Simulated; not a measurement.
# InPS: the cost of one run

Program: an electronic-structure code. Level of theory: DFT PBE+D3(BJ), scalar-relativistic, plane waves, PAW. These are calculated values, not measurements.

7 further runs of the same task are left out: 7 set aside as unsound or not needed.

**1. The starting structure**

Symmetry: P3m1, No. 156, trigonal system. The conventional cell has a = 4.203 Å, b = 4.203 Å, c = 28.000 Å, α = 90.00°, β = 90.00°, γ = 120.00°. In (site symmetry 3m) is surrounded by 3 P at 2.48 Å. P (site symmetry 3m) has 3 In at 2.48 Å as nearest neighbours.

As a file:

```
In P
1.0
     4.20278    0.00000    0.00000
    -2.10139    3.63972    0.00000
     0.00000    0.00000   28.00000
In P
1 1
Direct
  0.33333 0.66667 0.50900
  0.66667 0.33333 0.49100
```

This sheet was relaxed beforehand with the same method; its gap on the mesh is 1.14 eV.

**3. Setting up the map**

Atoms count from 1 in the order of the input.

S is moved over the surface cell; relaxed at each place: the height of the adsorbate's atoms; substrate rigid; the origin of the map has the adsorbate above In1.

The axes are (1) position of S3 along the first surface vector, from above In1: 9 values from 0.000 to 0.889, periodic; (2) position of S3 along the second surface vector, from above In1: 9 values from 0.000 to 0.889, periodic.

Relaxed at each point: the height of the adsorbate's atoms; substrate rigid. Points are written as (first, second).

The two vectors of the plane (Å): (4.203, 0.000, 0.000); (-2.101, 3.640, 0.000).

(The set-up runs are not shown.)

**4. Point (0/9, 4/9) of the map's two axes**

File input.yaml:

```yaml
crystal:
  lattice:
    - [4.2027845881, 0.0, 0.0]
    - [-2.1013922941, 3.6397182199, 0.0]
    - [0.0, 0.0, 16.0042389174]
  atoms:
    - { symbol: In, position: [0.3333333333, 0.6666666667, 0.2814403697] }
    - { symbol: P, position: [0.6666666667, 0.3333333333, 0.2499337845] }
    - { symbol: S, position: [0.3333333333, 1.1111111111, 0.3734270651], spin: 2.0 }
basis:
  ecutwfc: 420
kpoints:
  mp_grid: { grid: [9, 9, 1] }
hamiltonian:
  xc: pbe
  pseudopotentials: { kind: paw, paw: { folder: soft_1 } }
  dispersion: d3bj
scf:
  occupations: { method: gaussian, width: 0.05 }
output:
  forces: true
  eigenvalues: true
  populations: true
magnetization:
  spin_polarized: true
relax:
  adjacent_minimum: "off"
  f_tol: 0.025
  max_steps: 16
  constraints: [{ sites: [0, 1] }, { sites: [2], fix: xy }]
efield:
  axis: 3
  dipole_correction: true
  ramp_width: 0.04
```

Run with:

```sh
dft run input.yaml --threads 1 --pin off --max-ram 3072MiB --backend cpu --events-out ev --progress --plain --runs-dir out
```

Q: Estimate wall time and peak memory on 1 thread of Intel Xeon 6975P-C (Granite Rapids), shared host.

About 1.7 min, with a peak of 0.69 GiB.
